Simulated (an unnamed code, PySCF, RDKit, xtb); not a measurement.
# SiN2H2F−: a search for the lowest isomer, part 2 of 2

Given the formula SiN2H2F− (charge -1) and nothing else, which arrangement of the atoms is the most stable in the gas at 298.15 K, and what are its properties?

xtb, the unnamed code and PySCF; isolated molecules. The steps go on from the part before.

## 12. Putting it together

Energies in kcal/mol from c041a; G adds the thermal terms to the CCSD(T)/def2-SVPD + MP2/def2-TZVPPD - MP2/def2-SVPD energy. The columns left of the relaxed level are at the tight-binding geometries.

```csv
label,SMILES,spin,GFN2-xTB,HF/STO-3G,r2SCAN-D4/def2-SVPD,PBE0-D3(BJ)/def2-SVPD,HF/def2-SVPD,MP2/def2-SVPD,CCSD(T)/def2-SVPD + MP2/def2-TZVPPD - MP2/def2-SVPD,G,share at equilibrium,T1
c041a,N=[Si]([NH-])F,singlet,0.0,0.0,0.0,0.0,0.0,0.0,0.0,0.0,94.4 %,0.017
c019,N=[Si]([NH-])F,singlet,3.6,3.1,0.8,0.9,1.5,1.1,1.4,1.7,5.6 %,0.018
c637a,[N-]=[Si](N)F,singlet,20.6,26.1,28.7,29.4,35.3,24.9,27.8,27.3,< 0.1 %,0.020
```

Lowest found: c041a, `N=[Si]([NH-])F`, a singlet of point group Cs. Bond lengths: F1–Si4 1.674 Å, N2–Si4 1.636 Å, N3–Si4 1.635 Å, N2–H5 1.018 Å, N3–H6 1.019 Å. Angles: F1–Si4–N2 115.0°, F1–Si4–N3 108.0°, N2–Si4–N3 137.0°, Si4–N2–H5 114.9°, Si4–N3–H6 112.6°.

```xyz
6

F    -0.4296    0.2828    1.0382
N    -2.0969   -1.0864   -0.7328
N    -1.9428    1.9371   -0.4249
Si   -1.6013    0.3614   -0.1545
H    -1.6441   -1.8946   -0.3110
H    -2.6530    2.0667   -1.1438
```

## 13. Density, orbitals and dipole (PBE0/def2-TZVPD)

input.yaml reads:

```yaml
crystal:
  periodic: [false, false, false]
  atoms:
    - {symbol: F, position_ang: [-0.429560, 0.282803, 1.038166]}
    - {symbol: "N", position_ang: [-2.096897, -1.086413, -0.732793]}
    - {symbol: N, position_ang: [-1.942800, 1.937139, -0.424854]}
    - {symbol: Si, position_ang: [-1.601292, 0.361372, -0.154521]}
    - {symbol: H, position_ang: [-1.644127, -1.894637, -0.310996]}
    - {symbol: H, position_ang: [-2.653047, 2.066719, -1.143830]}
basis:
  gaussian:
    orbitals: def2-TZVPD
total_charge: -1
hamiltonian:
  xc: pbe0
output: {forces: true, orbitals: {seedname: orbitals}}
```

On the command line:

```bash
$ dft run input.yaml --threads 1 --pin off --max-ram 2610MiB --events-out events.jsonl --progress --plain --runs-dir runs
```

The log of the run, shortened:

```text
Warning: RAYON_NUM_THREADS=1 ignored (pool sized by the plan → 1); use --threads N
Functional definition: PBE0
  name "PBE0"
[...]
953 factors; their error is unknown
[...]
mean field -13603.14251747 eV, -499.9062669760 hartree, gradient 1.3e-5 eV, S^2 0.000000; 0 other end points of the search recorded, 0 dependent functions left out
[...]
reference -13603.14255262 eV, -499.9062682675 hartree; 20, 20 occupied and 155, 155 virtual orbitals, 953 factors
Total energy: -13603.14255262 eV, -499.9062682675 hartree
Atom 0 at    -0.429560     0.282803     1.038166 Å, force    -0.672683     0.054540    -0.684180 eV/Å
Atom 1 at    -2.096897    -1.086413    -0.732793 Å, force     0.117957     0.251845     0.132891 eV/Å
Atom 2 at    -1.942800     1.937139    -0.424854 Å, force    -0.017595    -0.333161    -0.034368 eV/Å
Atom 3 at    -1.601292     0.361372    -0.154521 Å, force     0.522695    -0.061458     0.530266 eV/Å
Atom 4 at    -1.644127    -1.894637    -0.310996 Å, force    -0.039587     0.134531    -0.033465 eV/Å
Atom 5 at    -2.653047     2.066719    -1.143830 Å, force     0.089214    -0.046297     0.088856 eV/Å
Dipole moment:     0.226711    -0.210161     0.220987 e Å
```

It took 14 s on 1 thread of AMD EPYC (Zen 3), shared host; peak memory 0.33 GiB.

## 14. Frequencies after a tight-binding relaxation (GFN2-xTB)

start.xyz reads:

```xyz
6
c041a
F     -0.429560     0.282803     1.038166
N     -2.096897    -1.086413    -0.732793
N     -1.942800     1.937139    -0.424854
Si    -1.601292     0.361372    -0.154521
H     -1.644127    -1.894637    -0.310996
H     -2.653047     2.066719    -1.143830
```

On the command line:

```bash
$ xtb start.xyz --gfn 2 --ohess tight --chrg -1
```

The log of the run, shortened:

```text
* xtb version 6.7.1
[...]
          :  # basis functions                  24          :
[...]
          :  # electrons                        24          :
[...]
          :  Hamiltonian                  GFN2-xTB          :
[...]
          :  net charge                         -1          :
          :  unpaired electrons                  0          :
[...]
   *** convergence criteria satisfied after 12 iterations ***
[...]
   *** GEOMETRY OPTIMIZATION CONVERGED AFTER 7 ITERATIONS ***
[...]
   *** convergence criteria satisfied after 3 iterations ***
[...]
         ::                     SUMMARY                     ::
         :::::::::::::::::::::::::::::::::::::::::::::::::::::
         :: total energy             -13.573780371489 Eh    ::
         :: gradient norm              0.000212457291 Eh/a0 ::
         :: HOMO-LUMO gap              4.663210353417 eV    ::
         ::.................................................::
         :: SCC energy               -13.676084356558 Eh    ::
         :: -> isotropic ES            0.200684062695 Eh    ::
         :: -> anisotropic ES          0.012452237481 Eh    ::
         :: -> anisotropic XC         -0.007894987704 Eh    ::
         :: -> dispersion             -0.003413902900 Eh    ::
         :: repulsion energy           0.102303985069 Eh    ::
         :: add. restraining           0.000000000000 Eh    ::
         :: total charge              -1.000000000000 e     ::
         :::::::::::::::::::::::::::::::::::::::::::::::::::::
[...]
        12        2.0000           -0.1244622              -3.3868 (HOMO)
        13                          0.0469077               1.2764 (LUMO)
[...]
     #   Z          covCN         q      C6AA      α(0)
     1   9 F        0.703    -0.420    13.788     4.384
     2   7 N        1.682    -0.561    36.159     8.883
     3   7 N        1.682    -0.544    35.606     8.815
     4  14 Si       2.354     0.431   179.869    29.102
     5   1 H        0.863     0.062     2.194     2.320
     6   1 H        0.864     0.032     2.576     2.514
[...]
          | TOTAL ENERGY              -13.573780371491 Eh   |
          | TOTAL ENTHALPY            -13.537703871174 Eh   |
          | TOTAL FREE ENERGY         -13.571497185635 Eh   |
          | GRADIENT NORM               0.000212493798 Eh/α |
[...]
```

## 15. Electronic excitations (TD-B3LYP/def2-SVPD)

An in-house driver calls PySCF's response routines at TD-B3LYP/def2-SVPD; it has no typed input.

The log of the run:

```text
coarse grid: 6080 points
cycle   1  E = -499.6578003223  dE =  2.838e-01  |g| = 9.531e-01  |ddm| = 3.054e+00
cycle   2  E = -499.1555720330  dE =  5.022e-01  |g| = 1.708e+00  |ddm| = 5.496e+00
cycle   3  E = -499.8616241897  dE = -7.061e-01  |g| = 1.572e-01  |ddm| = 3.888e+00
cycle   4  E = -499.8661535120  dE = -4.529e-03  |g| = 7.111e-02  |ddm| = 2.217e-01
cycle   5  E = -499.8669736143  dE = -8.201e-04  |g| = 9.808e-03  |ddm| = 4.721e-02
cycle   6  E = -499.8669981860  dE = -2.457e-05  |g| = 3.702e-03  |ddm| = 1.954e-02
cycle   7  E = -499.8670000289  dE = -1.843e-06  |g| = 2.501e-03  |ddm| = 9.014e-03
final grid: 56264 points
cycle   8  E = -499.9251416685  dE = -3.060e-06  |g| = 6.075e-03  |ddm| = 2.154e-02
cycle   9  E = -499.9251019636  dE =  3.970e-05  |g| = 1.425e-02  |ddm| = 3.106e-02
cycle  10  E = -499.9251503281  dE = -4.836e-05  |g| = 5.528e-04  |ddm| = 2.147e-02
cycle  11  E = -499.9251503879  dE = -5.988e-08  |g| = 2.277e-04  |ddm| = 1.014e-03
cycle  12  E = -499.9251503994  dE = -1.145e-08  |g| = 5.238e-05  |ddm| = 3.431e-04
cycle  13  E = -499.9251504001  dE = -7.341e-10  |g| = 7.893e-06  |ddm| = 8.697e-05
converged SCF energy = -499.9251504001

Static polarisability (au): isotropic 51.488, principal 42.534 48.773 63.157

Singlet excitations
state   eV       nm        f      main configurations
  1   3.7204    333.3   0.00007   H->L 0.99
  2   4.9199    252.0   0.01219   H-2->L 0.54, H-1->L 0.45
  3   4.9764    249.1   0.06120   H-1->L 0.52, H-2->L 0.44
  4   5.2661    235.4   0.09957   H-3->L 0.98
  5   5.9296    209.1   0.01444   H->L+1 0.96
  6   6.2056    199.8   0.00010   H->L+3 0.73, H->L+4 0.22
  7   6.4351    192.7   0.15332   H->L+2 0.83
  8   6.5954    188.0   0.00085   H->L+4 0.72, H->L+3 0.22

Triplet excitations (Tamm-Dancoff, eV): 3.4996 4.6654 4.7097
```

The roots found:

```csv
excited state,energy (eV),strength
1,3.720,0.0001
2,4.920,0.0122
3,4.976,0.0612
4,5.266,0.0996
5,5.930,0.0144
6,6.206,0.0001
7,6.435,0.1533
8,6.595,0.0008
```

## 16. NMR shieldings (GIAO PBE0/pcSseg-1)

An in-house driver calls PySCF's response routines at GIAO PBE0/pcSseg-1; it has no typed input.

The log of the run:

```text
coarse grid: 6080 points
cycle   1  E = -499.5440195064  dE =  2.788e-01  |g| = 9.291e-01  |ddm| = 2.369e+00
cycle   2  E = -499.3012392236  dE =  2.428e-01  |g| = 1.391e+00  |ddm| = 1.597e+00
cycle   3  E = -499.7212871696  dE = -4.200e-01  |g| = 1.384e-01  |ddm| = 1.078e+00
cycle   4  E = -499.7250586185  dE = -3.771e-03  |g| = 4.412e-02  |ddm| = 1.242e-01
cycle   5  E = -499.7253292746  dE = -2.707e-04  |g| = 1.197e-02  |ddm| = 2.942e-02
cycle   6  E = -499.7253599168  dE = -3.064e-05  |g| = 3.235e-03  |ddm| = 1.389e-02
cycle   7  E = -499.7253611562  dE = -1.239e-06  |g| = 2.315e-03  |ddm| = 3.712e-03
final grid: 56264 points
cycle   8  E = -499.7497999781  dE = -7.823e-06  |g| = 6.687e-03  |ddm| = 1.098e-02
cycle   9  E = -499.7497729346  dE =  2.704e-05  |g| = 1.272e-02  |ddm| = 1.383e-02
cycle  10  E = -499.7498095706  dE = -3.664e-05  |g| = 1.262e-03  |ddm| = 9.570e-03
cycle  11  E = -499.7498098836  dE = -3.131e-07  |g| = 3.347e-04  |ddm| = 1.008e-03
cycle  12  E = -499.7498099075  dE = -2.391e-08  |g| = 1.000e-04  |ddm| = 3.191e-04
cycle  13  E = -499.7498099093  dE = -1.738e-09  |g| = 3.322e-05  |ddm| = 7.615e-05
cycle  14  E = -499.7498099094  dE = -1.592e-10  |g| = 6.416e-06  |ddm| = 2.441e-05
converged SCF energy = -499.7498099094

GIAO shielding tensors (ppm)
atom      isotropic    diamagn.    paramagn.     s11        s22        s33       span
  0 F      315.744     478.376    -162.632    268.420    272.097    406.715    138.295
  1 N      225.581     325.493     -99.912    163.918    240.976    271.849    107.931
  2 N      239.650     318.052     -78.402    181.382    259.121    278.448     97.065
  3 Si     310.674     884.750    -574.076    110.948    240.701    580.373    469.425
  4 H       31.271      35.134      -3.863     25.726     27.070     41.017     15.291
  5 H       31.587      30.858       0.728     25.768     28.121     40.871     15.103
```

Isotropic shieldings, averaged over atoms that the bond graph makes equivalent (absolute, not shifts):

```csv
atoms,shielding (ppm)
F1,315.7
"N2, N3",232.6
Si4,310.7
"H5, H6",31.43
```

## 17. One electron fewer at the same geometry (PBE0/def2-TZVPD)

input.yaml reads:

```yaml
crystal:
  periodic: [false, false, false]
  atoms:
    - {symbol: F, position_ang: [-0.429560, 0.282803, 1.038166]}
    - {symbol: N, position_ang: [-2.096897, -1.086413, -0.732793]}
    - {symbol: "N", position_ang: [-1.942800, 1.937139, -0.424854]}
    - {symbol: Si, position_ang: [-1.601292, 0.361372, -0.154521]}
    - {symbol: H, position_ang: [-1.644127, -1.894637, -0.310996]}
    - {symbol: H, position_ang: [-2.653047, 2.066719, -1.143830]}
basis:
  gaussian: {orbitals: def2-TZVPD}
magnetization: {spin_polarized: true, initial_magnetization: 1}
hamiltonian: {xc: pbe0}
```

On the command line:

```bash
$ dft run input.yaml --threads 1 --pin off --max-ram 2610MiB --events-out events.jsonl --progress --plain --runs-dir runs
```

The log of the run:

```text
Warning: RAYON_NUM_THREADS=1 ignored (pool sized by the plan → 1); use --threads N
[... 2 set-up lines as earlier in the session ...]
  parameter a = 0.25
  parameter kappa = 0.804
  parameter beta = 0.06672455060314922
  exchange = (1 - a)*pbe_x(kappa = kappa, mu = beta*pi^2/3) + a*exact_x
  correlation = pbe_c(beta = beta)
953 factors; their error is unknown
mean field evaluation 1: about -13590.5735 eV, gradient 5.0e1 eV
mean field evaluation 2: about -13578.5868 eV, gradient 7.1e1 eV
mean field evaluation 4: about -13599.7597 eV, gradient 5.6e0 eV
mean field evaluation 8: about -13599.8918 eV, gradient 8.3e-2 eV
mean field evaluation 16: about -13599.9096 eV, gradient 8.6e-4 eV
mean field -13599.90963973 eV, -499.7874609103 hartree, gradient 4.6e-5 eV, S^2 0.800765; 4 other end points of the search recorded, 0 dependent functions left out
reference -13599.90967664 eV, -499.7874622665 hartree; 20, 19 occupied and 155, 156 virtual orbitals, 953 factors
Total energy: -13599.90967664 eV, -499.7874622665 hartree
```

Wall time 30 s (1 thread of AMD EPYC (Zen 3), shared host); peak memory 0.42 GiB.

Difference from the parent: 3.23 eV.

## 18. The triplet at the same geometry (PBE0/def2-TZVPD)

input.yaml reads:

```yaml
crystal:
  periodic: [false, false, false]
  atoms:
    - {symbol: F, position_ang: [-0.429560, 0.282803, 1.038166]}
    - {symbol: "N", position_ang: [-2.096897, -1.086413, -0.732793]}
    - {symbol: "N", position_ang: [-1.942800, 1.937139, -0.424854]}
    - {symbol: Si, position_ang: [-1.601292, 0.361372, -0.154521]}
    - {symbol: H, position_ang: [-1.644127, -1.894637, -0.310996]}
    - {symbol: H, position_ang: [-2.653047, 2.066719, -1.143830]}
basis:
  gaussian:
    orbitals: def2-TZVPD
total_charge: -1
magnetization:
  spin_polarized: true
  initial_magnetization: 2
hamiltonian:
  xc: pbe0
```

On the command line:

```bash
$ dft run input.yaml --threads 1 --pin off --max-ram 2610MiB --events-out events.jsonl --progress --plain --runs-dir runs
```

The log of the run, shortened:

```text
Warning: RAYON_NUM_THREADS=1 ignored (pool sized by the plan → 1); use --threads N
[... 7 set-up lines as earlier in the session ...]
953 factors; their error is unknown
mean field evaluation 1: about -13580.5045 eV, gradient 6.1e1 eV
mean field evaluation 2: about -13482.9760 eV, gradient 1.4e2 eV
mean field evaluation 4: about -13589.9790 eV, gradient 4.2e1 eV
mean field evaluation 8: about -13599.7235 eV, gradient 6.8e-1 eV
mean field evaluation 16: about -13599.7476 eV, gradient 2.0e-2 eV
mean field evaluation 32: about -13599.5068 eV, gradient 1.1e0 eV
mean field -13599.74757501 eV, -499.7815051417 hartree, gradient 3.0e-5 eV, S^2 2.028091; 6 other end points of the search recorded, 0 dependent functions left out
reference -13599.74761016 eV, -499.7815064332 hartree; 21, 19 occupied and 154, 156 virtual orbitals, 953 factors
Total energy: -13599.74761016 eV, -499.7815064332 hartree
```

Run time: 40 s. Hardware: 1 thread of AMD EPYC (Zen 3), shared host; peak memory 0.42 GiB.

It lies 3.39 eV above the singlet.

## 19. Stability of the closed-shell solution (PBE0/def2-SVP)

job.py reads:

```python
from pyscf import gto, dft

mol = gto.M(
    atom=[
    ('F', (-0.429560, 0.282803, 1.038166)),
    ('N', (-2.096897, -1.086413, -0.732793)),
    ('N', (-1.942800, 1.937139, -0.424854)),
    ('Si', (-1.601292, 0.361372, -0.154521)),
    ('H', (-1.644127, -1.894637, -0.310996)),
    ('H', (-2.653047, 2.066719, -1.143830)),
],
    basis='def2-svp',
    charge=-1,
    max_memory=1860,
    verbose=3,
)

mf = dft.RKS(mol, xc='pbe0')
mf = mf.density_fit(auxbasis='def2-universal-jkfit')
mf.grids.level = 3
mf.max_cycle = 100
mf.kernel()
if not mf.converged:
    mf = mf.newton().run(mf.mo_coeff, mf.mo_occ)

e_tot = mf.e_tot
print('E = %.10f Eh' % e_tot)
mo_i, mo_e, stable_i, stable_e = mf.stability(internal=True, external=True, return_status=True)
print('stable: internal', stable_i, 'external', stable_e)
```

On the command line:

```bash
$ OMP_NUM_THREADS=1 python job.py
```

The log of the run:

```text
converged SCF energy = -499.507197264965
E = -499.5071972650 Eh
<class 'pyscf.df.df_jk.DFRKS'> wavefunction is stable in the internal stability analysis
<class 'pyscf.df.df_jk.DFRKS'> wavefunction is stable in the real -> complex stability analysis
<class 'pyscf.df.df_jk.DFRKS'> wavefunction is stable in the RHF/RKS -> UHF/UKS stability analysis
stable: internal True external True
```

## 20. What came out

What follows sums up all 2 parts.

| quantity | value |
| --- | --- |
| lowest structure found | N=[Si]([NH-])F, singlet, Cs |
| next finalist | N=[Si]([NH-])F, singlet, 1.7 kcal/mol higher in G |
| share at equilibrium, among the finalists | 94.4 % |
| funnel | 20 starts, 14 minima at GFN2-xTB, 7 screening runs, 3 relaxed, 3 ranked |
| harmonic wavenumbers, lowest and highest (PBE0-D3(BJ)/def2-SVPD) | 300 and 3589 cm⁻¹ |
| rotational constants, same geometry | 0.2659, 0.2323, 0.124 cm⁻¹ |
| HOMO energy (PBE0/def2-TZVPD) | -1.26 eV |
| LUMO energy (PBE0/def2-TZVPD) | 3.66 eV |
| HOMO–LUMO gap (to an unbound level, set by the basis) (PBE0/def2-TZVPD) | 4.91 eV |
| lowest excitation (TD-B3LYP/def2-SVPD) | 3.72 eV (f = 0.000) |
| strongest of the states computed, same level | 6.44 eV (f = 0.153) |
| lowest triplet excitation, same level, Tamm-Dancoff | 3.50 eV |
| vertical detachment energy | 3.23 eV |
| vertical triplet less singlet | +3.39 eV |

**Reading.** `N=[Si]([NH-])F` comes out lowest. The next finalist is drawn with the same bonds. GFN2-xTB, HF/STO-3G, r2SCAN-D4/def2-SVPD, PBE0-D3(BJ)/def2-SVPD, HF/def2-SVPD and MP2/def2-SVPD already put its bonding pattern lowest among the structures in one piece. A large T1 diagnostic among the finalists warns that one reference determinant may not suffice. It concerns: the finalist [N-]=[Si](N)F (singlet). In an anion, excitations above the detachment energy lie in the continuum and hang on the basis, so they needn't be bound states. The search is not exhaustive (a finite list of starts, one conformer a finalist), so a lower isomer can't be ruled out. Patterns outside the rules of the enumeration were met only by chance.
